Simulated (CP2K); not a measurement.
**BCl2F (dichlorofluoroborane) at HF/STO-3G**

What is the vertical ionisation energy of BCl2F (dichlorofluoroborane) at HF/STO-3G? 

The calculation is run with CP2K 2026.2.

12 further runs of the same task are left out: 6 that didn't finish, 6 set aside as unsound or not needed.

## Step 1: The structure to begin with

BCl2F has 4 atoms, charge 0, and is taken as a singlet. As SMILES, `FB(Cl)Cl`. The coordinates come from a PBE0-D4/def2-TZVP relaxation.

Bond lengths: F1–B2 1.310 Å, B2–Cl3 1.739 Å, B2–Cl4 1.739 Å. Angles: F1–B2–Cl3 119.3°, F1–B2–Cl4 119.3°, Cl3–B2–Cl4 121.5°.

## Step 2: A single-point energy at HF/STO-3G

gas.inp

```
&GLOBAL
  PROJECT_NAME gas
  RUN_TYPE ENERGY
  PRINT_LEVEL MEDIUM
&END GLOBAL

&FORCE_EVAL
  METHOD QS
  &DFT
    BASIS_SET_FILE_NAME ./sto_3g.basis
    POTENTIAL_FILE_NAME POTENTIAL
    &QS
      METHOD GAPW
      EPS_DEFAULT 1.0E-10
    &END QS
    &MGRID
      CUTOFF 280
      REL_CUTOFF 50
      NGRIDS 4
    &END MGRID
    &POISSON
      PERIODIC NONE
      POISSON_SOLVER MULTIPOLE
    &END POISSON
    &SCF
      SCF_GUESS ATOMIC
      EPS_SCF 1.0E-07
      MAX_SCF 150
      ADDED_MOS 5
      &DIAGONALIZATION
        ALGORITHM STANDARD
      &END DIAGONALIZATION
      &MIXING
        METHOD DIRECT_P_MIXING
        ALPHA 0.4
      &END MIXING
    &END SCF
    &XC
      &XC_FUNCTIONAL NONE
      &END XC_FUNCTIONAL
      &HF
        FRACTION 1
        &SCREENING
          EPS_SCHWARZ 1.0E-10
        &END SCREENING
        &MEMORY
          MAX_MEMORY 1050
        &END MEMORY
      &END HF
    &END XC
    &PRINT
      &MOMENTS
        PERIODIC F
        REFERENCE COM
        MAX_MOMENT 1
      &END MOMENTS
      &MO ON
        ENERGIES T
        OCCUPATION_NUMBERS T
        NDIGITS 6
        &EACH
          QS_SCF 0
        &END EACH
        ADD_LAST NUMERIC
      &END MO
      &LOWDIN ON
      &END LOWDIN
      &HIRSHFELD OFF
      &END HIRSHFELD
      &MO_MOLDEN ON
        NDIGITS 8
      &END MO_MOLDEN
    &END PRINT
  &END DFT
  &SUBSYS
    &CELL
      ABC 10 9 8.4
      PERIODIC NONE
    &END CELL
    &COORD
      SCALED T
      F    0.51755100   0.38680778   0.41948750
      B    0.50690500   0.50733111   0.50605298
      Cl   0.35116000   0.55781889   0.58051250
      Cl   0.64884000   0.61319222   0.54389226
    &END COORD
    &KIND F
      BASIS_SET STO-3G
      POTENTIAL ALL
      LEBEDEV_GRID 194
      RADIAL_GRID 100
    &END KIND
    &KIND B
      BASIS_SET STO-3G
      POTENTIAL ALL
      LEBEDEV_GRID 194
      RADIAL_GRID 100
    &END KIND
    &KIND Cl
      BASIS_SET STO-3G
      POTENTIAL ALL
      LEBEDEV_GRID 194
      RADIAL_GRID 100
    &END KIND
  &END SUBSYS
&END FORCE_EVAL
```

Run with:

```console
$ OMP_NUM_THREADS=1 cp2k.psmp gas.inp > gas.out
```

Standard output:

```text
CP2K| version string:                                       CP2K version 2026.2
[...]
 GLOBAL| Method name                                                        CP2K
[...]
 GLOBAL| Run type                                                         ENERGY
[...]
 *** WARNING in qs_environment.F:2210 :: More added MOs requested than     ***
 *** available. The full set of unoccupied MOs will be used. Use           ***
 *** 'ADDED_MOS -1' to always use all available MOs and to get rid of this ***
[...]
 DFT| Spin restricted Kohn-Sham (RKS) calculation                            RKS
 DFT| Multiplicity                                                             1
[...]
 DFT| Charge                                                                   0
[...]
 QS| Method:                                                                GAPW
[...]
 QS| Density cutoff [a.u.]:                                                140.0
[...]
 QS| Relative density cutoff [a.u.]:                                        25.0
[...]
                             - Atoms:                                          4
[...]
                             - Spherical basis functions:                     28
[...]
 Number of electrons:                                                         48
[...]
     1 P_Mix/Diag. 0.40E+00    0.6     1.65435218     -1031.7117497229 -1.03E+03
[...]
    16 DIIS/Diag.  0.70E-07    0.2     0.00000007     -1031.7158157882 -4.55E-13
  *** SCF run converged in    16 steps ***
[...]
  Overlap energy of the core charge distribution:               0.00000822093221
  Self energy of the core charge distribution:               -518.50058028702358
  Core Hamiltonian energy:                                   -529.54590923523267
  Hartree energy:                                              85.22486649321334
  Exchange-correlation energy:                                  0.00000000000000
  Hartree-Fock Exchange energy:                               -69.33416130381868
[...]
                     Mulliken Population Analysis
 #  Atom  Element  Kind  Atomic population                           Net charge
       1     F        1          9.143369                             -0.143369
       2     B        2          4.455878                              0.544122
       3     Cl       3         17.200309                             -0.200309
       4     Cl       3         17.200444                             -0.200444
 # Total charge                             48.000000                 -0.000000
[...]
  Dipole moment [Debye]
    X=  0.9878682E-01 Y= -0.1015913E+01 Z= -0.6814463E+00  Total=      1.2272767
 ENERGY| Total FORCE_EVAL ( QS ) energy [hartree]          -1031.715815788238842
[...]
```

Wall time 3.6 s (1 thread of Arm Neoverse V2, shared host); peak memory 0.44 GiB.

## Step 3: The doublet cation, same level

molecule.xyz

```xyz
4

F      0.114370    -1.165320    -0.781190
B      0.007910    -0.080610    -0.054040
Cl    -1.549540     0.373780     0.571420
Cl     1.427260     0.872140     0.263810
```

job.inp

```
&GLOBAL
    PROJECT_NAME job
    RUN_TYPE ENERGY
    PRINT_LEVEL MEDIUM
&END GLOBAL

&FORCE_EVAL
    METHOD Quickstep
    &DFT
        BASIS_SET_FILE_NAME ./sto_3g.basis
        POTENTIAL_FILE_NAME POTENTIAL
        CHARGE 1
        MULTIPLICITY 2
        UKS T
        &QS
            METHOD GAPW
            EPS_DEFAULT 1.0E-10
        &END QS
        &MGRID
            CUTOFF 280
            REL_CUTOFF 50
            NGRIDS 4
        &END MGRID
        &POISSON
            PERIODIC NONE
            POISSON_SOLVER MULTIPOLE
        &END POISSON
        &SCF
            SCF_GUESS ATOMIC
            EPS_SCF 1.0E-06
            MAX_SCF 40
            &OT
                MINIMIZER CG
                PRECONDITIONER FULL_ALL
            &END OT
            &OUTER_SCF
                EPS_SCF 1.0E-06
                MAX_SCF 8
            &END OUTER_SCF
        &END SCF
        &XC
            &XC_FUNCTIONAL NONE
            &END XC_FUNCTIONAL
            &HF
                FRACTION 1
                &SCREENING
                    EPS_SCHWARZ 1.0E-10
                &END SCREENING
                &MEMORY
                    MAX_MEMORY 1050
                &END MEMORY
            &END HF
        &END XC
        &PRINT
            &MOMENTS
                PERIODIC F
                REFERENCE COM
                MAX_MOMENT 1
            &END MOMENTS
            &MO_CUBES
                NLUMO 1
                NHOMO -1
                WRITE_CUBE F
            &END MO_CUBES
            &LOWDIN ON
            &END LOWDIN
            &HIRSHFELD OFF
            &END HIRSHFELD
        &END PRINT
    &END DFT
    &SUBSYS
        &CELL
            ABC 10 9 8.4
            PERIODIC NONE
        &END CELL
        &TOPOLOGY
            COORD_FILE_NAME molecule.xyz
            COORD_FILE_FORMAT XYZ
            &CENTER_COORDINATES
            &END CENTER_COORDINATES
        &END TOPOLOGY
        &KIND F
            BASIS_SET STO-3G
            POTENTIAL ALL
            LEBEDEV_GRID 194
            RADIAL_GRID 100
        &END KIND
        &KIND B
            BASIS_SET STO-3G
            POTENTIAL ALL
            LEBEDEV_GRID 194
            RADIAL_GRID 100
        &END KIND
        &KIND Cl
            BASIS_SET STO-3G
            POTENTIAL ALL
            LEBEDEV_GRID 194
            RADIAL_GRID 100
        &END KIND
    &END SUBSYS
&END FORCE_EVAL
```

Run with:

```console
$ OMP_NUM_THREADS=1 cp2k.psmp -i job.inp > job.out 2>&1
```

Standard output:

```text
CP2K| version string:                                       CP2K version 2026.2
[...]
 GLOBAL| Method name                                                        CP2K
[...]
 GLOBAL| Run type                                                         ENERGY
[...]
 DFT| Spin unrestricted (spin-polarized) Kohn-Sham calculation               UKS
 DFT| Multiplicity                                                             2
[...]
 DFT| Charge                                                                   1
[...]
 QS| Method:                                                                GAPW
[...]
 QS| Density cutoff [a.u.]:                                                140.0
[...]
 QS| Relative density cutoff [a.u.]:                                        25.0
[...]
                             - Atoms:                                          4
[...]
                             - Spherical basis functions:                     28
[...]
 Number of electrons:                                                         24
[...]
     1 OT CG       0.15E+00    0.6     0.35039457      -988.0023155116 -9.88E+02
[...]
    24 OT CG       0.80E+00    0.2     0.00000095     -1031.3162949330 -1.66E-09
  *** SCF run converged in    24 steps ***
[...]
  Overlap energy of the core charge distribution:               0.00000822093089
  Self energy of the core charge distribution:               -518.50058028702358
  Core Hamiltonian energy:                                   -530.71241485085159
  Hartree energy:                                              86.56541638724794
  Exchange-correlation energy:                                  0.00000000000000
  Hartree-Fock Exchange energy:                               -68.75161999333025
[...]
                     Mulliken Population Analysis
 #  Atom  Element  Kind  Atomic population (alpha,beta) Net charge  Spin moment
       1     F        1         4.537602     4.522060    -0.059663     0.015542
       2     B        2         2.168376     2.248825     0.582799    -0.080449
       3     Cl       3         8.541056     8.456502     0.002442     0.084555
       4     Cl       3         8.752965     7.772613     0.474422     0.980352
 # Total charge and spin       24.000000    23.000000     1.000000     1.000000
[...]
  Dipole moment [Debye]
    X=  0.3930599E+01 Y=  0.9016703E+00 Z= -0.2477176E+00  Total=      4.0402950
[...]
 HOMO - LUMO gap [eV] :    7.963554
 ENERGY| Total FORCE_EVAL ( QS ) energy [hartree]          -1031.316294932967594
[...]
```

It took 27 s on 1 thread of Arm Neoverse V2, shared host; peak memory 0.46 GiB.

## Step 4: Summary of results

At HF/STO-3G:

| quantity | value |
| --- | --- |
| singlet BCl2F: total energy | -1031.71582 Eh |
| singlet BCl2F: dipole moment | 1.23 D |
| singlet BCl2F: HOMO energy | -11.40 eV |
| singlet BCl2F: LUMO energy | 5.84 eV |
| singlet BCl2F: HOMO–LUMO gap | 17.23 eV |
| doublet cation: total energy | -1031.31629 Eh |
| doublet cation: HOMO energy (highest over α and β) | -18.07 eV |
| doublet cation: LUMO energy (lowest over α and β) | -10.11 eV |
| doublet cation: ⟨S²⟩ | 0.753 |
| vertical ionisation energy (to the doublet cation) | 10.872 eV |

What this shows: The vertical ionisation energy comes to 10.87 eV (1049 kJ/mol). −ε(HOMO) before ionisation, 11.40 eV, is 0.52 eV above this ionisation energy. In a minimal basis such a difference can be off by several eV, whatever the method.
